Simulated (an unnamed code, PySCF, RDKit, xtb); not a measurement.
# GaSiH3Cl−: from the formula to a structure, part 2 of 2

Task: start from the formula GaSiH3Cl− (charge -1), draw up candidate structures, narrow them down in stages, and characterise the one that lies lowest at 298.15 K.

xtb, the unnamed code and PySCF; isolated molecules. The steps go on from the part before.

## Step 12: The ranking

Energies in kcal/mol from c337; G adds the thermal terms to the CCSD(T)/def2-SVPD + MP2/def2-TZVPPD - MP2/def2-SVPD energy. The columns left of the relaxed level are at the tight-binding geometries.

```csv
label,SMILES,spin,GFN2-xTB,HF/STO-3G,r2SCAN-D4/def2-SVPD,PBE0-D3(BJ)/def2-SVPD,HF/def2-SVPD,MP2/def2-SVPD,CCSD(T)/def2-SVPD + MP2/def2-TZVPPD - MP2/def2-SVPD,G,share at equilibrium,T1
c337,[SiH2-][GaH][Cl],singlet,0.0,0.0,0.0,0.0,0.0,0.0,0.0,0.0,100.0 %,0.016
c121,Cl[SiH-][GaH2],singlet,18.4,6.4,20.9,15.5,16.4,17.0,15.7,15.2,< 0.1 %,0.018
```

Lowest found: c337, `[SiH2-][GaH][Cl]`, a singlet of point group C1. Bond lengths: Cl1–Ga2 2.298 Å, Ga2–Si3 2.354 Å, Ga2–H4 1.606 Å, Si3–H5 1.536 Å, Si3–H6 1.529 Å. Angles: Cl1–Ga2–Si3 122.2°, Cl1–Ga2–H4 101.1°, Si3–Ga2–H4 134.6°, Ga2–Si3–H5 94.3°, Ga2–Si3–H6 98.0°, H5–Si3–H6 98.2°.

```xyz
6

Cl    0.6039   -2.6486   -0.1331
Ga   -0.1899   -0.5985   -0.8018
Si    0.8659    1.4161   -0.1948
H    -1.2231   -1.0268   -1.9544
H    -0.4423    2.2195   -0.1401
H     1.0148    1.1374    1.3012
```

## Step 13: Density, orbitals and dipole (PBE0/def2-TZVPD)

The input, input.yaml:

```yaml
basis:
  gaussian:
    orbitals: def2-TZVPD
crystal:
  periodic: [false, false, false]
  atoms:
    - {symbol: Cl, position_ang: [0.603920, -2.648581, -0.133114]}
    - {symbol: Ga, position_ang: [-0.189891, -0.598455, -0.801811]}
    - {symbol: Si, position_ang: [0.865894, 1.416100, -0.194753]}
    - {symbol: H, position_ang: [-1.223098, -1.026848, -1.954351]}
    - {symbol: H, position_ang: [-0.442255, 2.219520, -0.140134]}
    - {symbol: H, position_ang: [1.014829, 1.137443, 1.301173]}
total_charge: -1
hamiltonian:
  xc: pbe0
output:
  forces: true
  orbitals: {seedname: orbitals}
```

Launch:

```console
$ dft run input.yaml --threads 2 --pin off --max-ram 4350MiB --events-out events.jsonl --progress --plain --runs-dir runs
```

The log of the run, cut to the lines that bear on the results:

```text
Warning: RAYON_NUM_THREADS=2 ignored (pool sized by the plan → 2); use --threads N
Functional definition: PBE0
  name "PBE0"
[...]
1181 factors; their error is unknown
[...]
mean field -72815.85493786 eV, -2675.9333126072 hartree, gradient 4.0e-5 eV, S^2 0.000000; 0 other end points of the search recorded, 0 dependent functions left out
[...]
reference -72815.85498021 eV, -2675.9333141634 hartree; 33, 33 occupied and 137, 137 virtual orbitals, 1181 factors
Total energy: -72815.85498021 eV, -2675.9333141634 hartree
Atom 0 at     0.603920    -2.648581    -0.133114 Å, force    -0.076422     0.180036    -0.061558 eV/Å
Atom 1 at    -0.189891    -0.598455    -0.801811 Å, force     0.093504    -0.191513     0.077927 eV/Å
Atom 2 at     0.865894     1.416100    -0.194753 Å, force    -0.073348     0.053745     0.101183 eV/Å
Atom 3 at    -1.223098    -1.026848    -1.954351 Å, force    -0.018367    -0.003610    -0.016444 eV/Å
Atom 4 at    -0.442255     2.219520    -0.140134 Å, force     0.085682    -0.056437    -0.004017 eV/Å
Atom 5 at     1.014829     1.137443     1.301173 Å, force    -0.011049     0.017780    -0.097091 eV/Å
Dipole moment:    -0.361403    -0.437167    -0.171274 e Å
```

Run time: 2.7 s. Hardware: 2 threads of Intel Xeon 6975P-C (Granite Rapids), shared host.

## Step 14: Frequencies after a tight-binding relaxation (GFN2-xTB)

The input, start.xyz:

```xyz
6
c337
Cl     0.603920    -2.648581    -0.133114
Ga    -0.189891    -0.598455    -0.801811
Si     0.865894     1.416100    -0.194753
H     -1.223098    -1.026848    -1.954351
H     -0.442255     2.219520    -0.140134
H      1.014829     1.137443     1.301173
```

Launch:

```console
$ xtb start.xyz --gfn 2 --ohess tight --chrg -1
```

The log of the run, cut to the lines that bear on the results:

```text
* xtb version 6.7.1
[...]
          :  # basis functions                  33          :
[...]
          :  # electrons                        18          :
[...]
          :  Hamiltonian                  GFN2-xTB          :
[...]
          :  net charge                         -1          :
          :  unpaired electrons                  0          :
[...]
   *** convergence criteria satisfied after 14 iterations ***
[...]
   *** GEOMETRY OPTIMIZATION CONVERGED AFTER 25 ITERATIONS ***
[...]
   *** convergence criteria satisfied after 3 iterations ***
[...]
         ::                     SUMMARY                     ::
         :::::::::::::::::::::::::::::::::::::::::::::::::::::
         :: total energy              -9.268541485110 Eh    ::
         :: gradient norm              0.000046123836 Eh/a0 ::
         :: HOMO-LUMO gap              2.881391131569 eV    ::
         ::.................................................::
         :: SCC energy                -9.285749020077 Eh    ::
         :: -> isotropic ES            0.108696941133 Eh    ::
         :: -> anisotropic ES         -0.000914122425 Eh    ::
         :: -> anisotropic XC         -0.005924386934 Eh    ::
         :: -> dispersion             -0.006416656140 Eh    ::
         :: repulsion energy           0.017207534966 Eh    ::
         :: add. restraining           0.000000000000 Eh    ::
         :: total charge              -1.000000000000 e     ::
         :::::::::::::::::::::::::::::::::::::::::::::::::::::
[...]
         9        2.0000           -0.1654350              -4.5017 (HOMO)
        10                         -0.0595460              -1.6203 (LUMO)
[...]
     #   Z          covCN         q      C6AA      α(0)
     1  17 Cl       0.786    -0.400   112.019    16.190
     2  31 Ga       2.175    -0.140   222.502    33.452
     3  14 Si       2.724     0.267   185.458    29.908
     4   1 H        0.453    -0.333    51.192    12.490
     5   1 H        0.895    -0.204    11.156     5.227
     6   1 H        0.892    -0.190    10.144     4.984
[...]
          | TOTAL ENERGY               -9.268541485105 Eh   |
          | TOTAL ENTHALPY             -9.243643841239 Eh   |
          | TOTAL FREE ENERGY          -9.282949122753 Eh   |
          | GRADIENT NORM               0.000046089036 Eh/α |
[...]
```

## Step 15: Electronic excitations (TD-CAM-B3LYP/def2-SVPD)

An in-house driver calls PySCF's response routines at TD-CAM-B3LYP/def2-SVPD; it has no typed input.

The log of the run:

```text
coarse grid: 27560 points
cycle   1  E = -2676.0403231548  dE = -7.388e-01  |g| = 5.218e-01  |ddm| = 2.403e+00
cycle   2  E = -2676.0442777727  dE = -3.955e-03  |g| = 5.869e-01  |ddm| = 1.290e+00
cycle   3  E = -2676.0946448426  dE = -5.037e-02  |g| = 3.707e-02  |ddm| = 6.251e-01
cycle   4  E = -2676.0949817356  dE = -3.369e-04  |g| = 1.516e-02  |ddm| = 1.298e-01
cycle   5  E = -2676.0950559323  dE = -7.420e-05  |g| = 2.847e-03  |ddm| = 6.259e-02
cycle   6  E = -2676.0950618678  dE = -5.935e-06  |g| = 1.075e-03  |ddm| = 2.389e-02
final grid: 53080 points
cycle   7  E = -2676.0950351918  dE = -7.009e-07  |g| = 7.679e-04  |ddm| = 7.296e-03
cycle   8  E = -2676.0950353428  dE = -1.511e-07  |g| = 6.374e-04  |ddm| = 3.512e-03
cycle   9  E = -2676.0950354733  dE = -1.305e-07  |g| = 9.372e-05  |ddm| = 9.786e-04
cycle  10  E = -2676.0950354805  dE = -7.180e-09  |g| = 5.799e-05  |ddm| = 5.932e-04
cycle  11  E = -2676.0950354832  dE = -2.680e-09  |g| = 1.533e-05  |ddm| = 5.063e-04
cycle  12  E = -2676.0950354833  dE = -1.173e-10  |g| = 1.941e-06  |ddm| = 5.588e-05
converged SCF energy = -2676.0950354833

Static polarisability (au): isotropic 110.509, principal 85.409 96.660 149.460

Singlet excitations
state   eV       nm        f      main configurations
  1   3.5165    352.6   0.14433   H->L 0.86
  2   4.0329    307.4   0.10345   H->L+1 0.62, H->L+2 0.21
  3   4.2466    292.0   0.04437   H->L+2 0.61, H->L+1 0.15, H->L+3 0.15
  4   4.4975    275.7   0.10479   H->L+3 0.65, H->L+1 0.11, H->L+2 0.08
  5   4.5701    271.3   0.03050   H-1->L 0.88
  6   5.3821    230.4   0.05368   H->L+5 0.72, H->L+4 0.11
  7   5.8189    213.1   0.01879   H-1->L+1 0.75
  8   5.9365    208.9   0.09192   H->L+4 0.27, H->L+6 0.26, H->L+7 0.15

Triplet excitations (Tamm-Dancoff, eV): 2.3035 3.8128 3.9524
```

The roots found:

```csv
excited state,energy (eV),strength
1,3.517,0.1443
2,4.033,0.1035
3,4.247,0.0444
4,4.497,0.1048
5,4.570,0.0305
6,5.382,0.0537
7,5.819,0.0188
8,5.936,0.0919
```

## Step 16: NMR shieldings (GIAO PBE0/pcSseg-1)

An in-house driver calls PySCF's response routines at GIAO PBE0/pcSseg-1; it has no typed input.

The log of the run:

```text
coarse grid: 27560 points
cycle   1  E = -2675.5816744198  dE = -7.103e-01  |g| = 9.745e-01  |ddm| = 2.221e+00
cycle   2  E = -2675.5024930413  dE =  7.918e-02  |g| = 1.184e+00  |ddm| = 1.449e+00
cycle   3  E = -2675.6719186387  dE = -1.694e-01  |g| = 1.223e-01  |ddm| = 1.015e+00
cycle   4  E = -2675.6757918156  dE = -3.873e-03  |g| = 4.470e-02  |ddm| = 2.880e-01
cycle   5  E = -2675.6766824021  dE = -8.906e-04  |g| = 7.629e-03  |ddm| = 1.031e-01
cycle   6  E = -2675.6767046945  dE = -2.229e-05  |g| = 2.153e-03  |ddm| = 1.721e-02
cycle   7  E = -2675.6767061172  dE = -1.423e-06  |g| = 2.986e-04  |ddm| = 3.303e-03
final grid: 53080 points
cycle   8  E = -2675.6767065291  dE = -7.200e-09  |g| = 3.533e-04  |ddm| = 1.157e-03
cycle   9  E = -2675.6767064877  dE =  4.143e-08  |g| = 5.258e-04  |ddm| = 1.422e-03
cycle  10  E = -2675.6767065726  dE = -8.495e-08  |g| = 7.301e-05  |ddm| = 7.948e-04
cycle  11  E = -2675.6767065732  dE = -6.230e-10  |g| = 5.316e-06  |ddm| = 5.565e-05
converged SCF energy = -2675.6767065732

GIAO shielding tensors (ppm)
atom      isotropic    diamagn.    paramagn.     s11        s22        s33       span
  0 Cl     847.517    1149.611    -302.094    553.415    904.007   1085.129    531.714
  1 Ga    1114.360    2638.065   -1523.705    414.086   1266.435   1662.558   1248.472
  2 Si     515.559     879.608    -364.049    439.528    511.454    595.694    156.166
  3 H       24.057      28.125      -4.069     18.141     18.673     35.356     17.216
  4 H       29.593      29.422       0.171     25.801     27.712     35.266      9.465
  5 H       29.387      29.377       0.010     25.236     27.622     35.302     10.066
```

Isotropic shieldings, averaged over atoms that the bond graph makes equivalent (absolute, not shifts):

```
 atoms  shielding (ppm)
   Cl1            847.5
   Ga2           1114.4
   Si3            515.6
    H4            24.06
H5, H6            29.49
```

## Step 17: One electron fewer at the same geometry (PBE0/def2-TZVPD)

Edit input.yaml of step 13 so:

```diff
@@ -1,4 +1 @@
-basis:
-  gaussian:
-    orbitals: def2-TZVPD
 crystal:
@@ -12,7 +9,9 @@
     - {symbol: H, position_ang: [1.014829, 1.137443, 1.301173]}
-total_charge: -1
+basis:
+  gaussian:
+    orbitals: def2-TZVPD
+magnetization:
+  spin_polarized: true
+  initial_magnetization: 1
 hamiltonian:
   xc: pbe0
-output:
-  forces: true
-  orbitals: {seedname: orbitals}
```

Launch:

```console
$ dft run input.yaml --threads 2 --pin off --max-ram 4350MiB --events-out events.jsonl --progress --plain --runs-dir runs
```

The log of the run:

```text
Warning: RAYON_NUM_THREADS=2 ignored (pool sized by the plan → 2); use --threads N
[... 2 set-up lines as earlier in the session ...]
  parameter a = 0.25
  parameter kappa = 0.804
  parameter beta = 0.06672455060314922
  exchange = (1 - a)*pbe_x(kappa = kappa, mu = beta*pi^2/3) + a*exact_x
  correlation = pbe_c(beta = beta)
1181 factors; their error is unknown
mean field evaluation 1: about -72811.3338 eV, gradient 2.0e1 eV
mean field evaluation 2: about -72810.5980 eV, gradient 2.7e1 eV
mean field evaluation 4: about -72812.8144 eV, gradient 8.0e-1 eV
mean field evaluation 8: about -72813.0195 eV, gradient 5.4e-2 eV
mean field evaluation 16: about -72813.0196 eV, gradient 1.5e-4 eV
mean field -72813.01959802 eV, -2675.8291157901 hartree, gradient 4.3e-5 eV, S^2 0.757407; 0 other end points of the search recorded, 0 dependent functions left out
reference -72813.01964271 eV, -2675.8291174322 hartree; 33, 32 occupied and 137, 138 virtual orbitals, 1181 factors
Total energy: -72813.01964271 eV, -2675.8291174322 hartree
```

Wall time 3.6 s (2 threads of Intel Xeon 6975P-C (Granite Rapids), shared host); peak memory 0.6 GiB.

Difference from the parent: 2.84 eV.

## Step 18: The triplet at the same geometry (PBE0/def2-TZVPD)

Edit input.yaml of step 17 so:

```diff
@@ -12,6 +12,7 @@
     orbitals: def2-TZVPD
+total_charge: -1
 magnetization:
   spin_polarized: true
-  initial_magnetization: 1
+  initial_magnetization: 2
 hamiltonian:
-  xc: pbe0
+  xc: {name: PBE0}
```

Launch:

```console
$ dft run input.yaml --threads 2 --pin off --max-ram 4350MiB --events-out events.jsonl --progress --plain --runs-dir runs
```

The log of the run, cut to the lines that bear on the results:

```text
Warning: RAYON_NUM_THREADS=2 ignored (pool sized by the plan → 2); use --threads N
[... 7 set-up lines as earlier in the session ...]
1181 factors; their error is unknown
mean field evaluation 1: about -72811.6286 eV, gradient 2.0e1 eV
mean field evaluation 2: about -72811.4878 eV, gradient 2.7e1 eV
mean field evaluation 4: about -72813.4284 eV, gradient 1.4e0 eV
mean field evaluation 8: about -72813.4428 eV, gradient 8.0e-2 eV
mean field evaluation 16: about -72813.6440 eV, gradient 8.3e-4 eV
mean field -72813.64397975 eV, -2675.8520613954 hartree, gradient 5.8e-5 eV, S^2 2.005466; 0 other end points of the search recorded, 0 dependent functions left out
reference -72813.64402482 eV, -2675.8520630514 hartree; 34, 32 occupied and 136, 138 virtual orbitals, 1181 factors
Total energy: -72813.64402482 eV, -2675.8520630514 hartree
```

It took 3.9 s on 2 threads of Intel Xeon 6975P-C (Granite Rapids), shared host; peak memory 0.61 GiB.

It lies 2.21 eV above the singlet.

## Step 19: Stability of the closed-shell solution (PBE0/def2-SVP)

The input, mol.xyz:

```xyz
6

Cl     0.603920    -2.648581    -0.133114
Ga    -0.189891    -0.598455    -0.801811
Si     0.865894     1.416100    -0.194753
H     -1.223098    -1.026848    -1.954351
H     -0.442255     2.219520    -0.140134
H      1.014829     1.137443     1.301173
```

The input, job.py:

```python
# [SiH2-][GaH][Cl]
from pyscf import gto, dft

mol = gto.M(
    atom='mol.xyz',
    verbose=3,
    charge=-1,
    spin=0,
    basis='def2-svp',
    max_memory=3100,
)

mf = dft.RKS(mol)
mf.xc = 'pbe0'
mf = mf.density_fit(auxbasis='def2-universal-jkfit')
mf.grids.level = 3
mf.max_cycle = 100
mf.kernel()
if not mf.converged:
    mf = mf.newton().run(mf.mo_coeff, mf.mo_occ)

e_tot = mf.e_tot
print(f'total energy: {e_tot:.8f} hartree')
mo_i, mo_e, stable_i, stable_e = mf.stability(internal=True, external=True, return_status=True)
print('stable: internal', stable_i, 'external', stable_e)
```

Launch:

```console
$ OMP_NUM_THREADS=2 python job.py
```

The log of the run:

```text
converged SCF energy = -2675.42060728022
total energy: -2675.42060728 hartree
<class 'pyscf.df.df_jk.DFRKS'> wavefunction is stable in the internal stability analysis
<class 'pyscf.df.df_jk.DFRKS'> wavefunction is stable in the real -> complex stability analysis
<class 'pyscf.df.df_jk.DFRKS'> wavefunction is stable in the RHF/RKS -> UHF/UKS stability analysis
stable: internal True external True
```

## Step 20: Summary of results

The summary covers parts 1 to 2.

| quantity | value |
| --- | --- |
| lowest structure found | [SiH2-][GaH][Cl], singlet, C1 |
| next finalist | Cl[SiH-][GaH2], singlet, 15.2 kcal/mol higher in G |
| share at equilibrium, among the finalists | 100.0 % |
| funnel | 16 starts, 9 minima at GFN2-xTB, 7 screening runs, 3 relaxed, 2 ranked |
| harmonic wavenumbers, lowest and highest (PBE0-D3(BJ)/def2-SVPD) | 89 and 2036 cm⁻¹ |
| rotational constants, same geometry | 0.3326, 0.0612, 0.0523 cm⁻¹ |
| HOMO energy (PBE0/def2-TZVPD) | -1.17 eV |
| LUMO energy (PBE0/def2-TZVPD) | 2.81 eV |
| HOMO–LUMO gap (to an unbound level, set by the basis) (PBE0/def2-TZVPD) | 3.98 eV |
| lowest excitation (TD-CAM-B3LYP/def2-SVPD) | 3.52 eV (f = 0.144) |
| lowest triplet excitation, same level, Tamm-Dancoff | 2.30 eV |
| vertical detachment energy | 2.84 eV |
| vertical triplet less singlet | +2.21 eV |

What this shows: The search ends on `[SiH2-][GaH][Cl]`. The margin of 15.2 kcal/mol over the next finalist is beyond the usual error of the last level; it says nothing of structures that weren't ranked. GFN2-xTB, r2SCAN-D4/def2-SVPD, PBE0-D3(BJ)/def2-SVPD, HF/def2-SVPD and MP2/def2-SVPD already put its bonding pattern lowest among the structures in one piece; HF/STO-3G favours the triplet [SiH][GaH2-][Cl] (c761a, not a finalist). In an anion, excitations above the detachment energy lie in the continuum and hang on the basis, so they needn't be bound states. The search is not exhaustive (a finite list of starts, one conformer a finalist), so a lower isomer can't be ruled out. Patterns outside the rules of the enumeration were met only by chance.
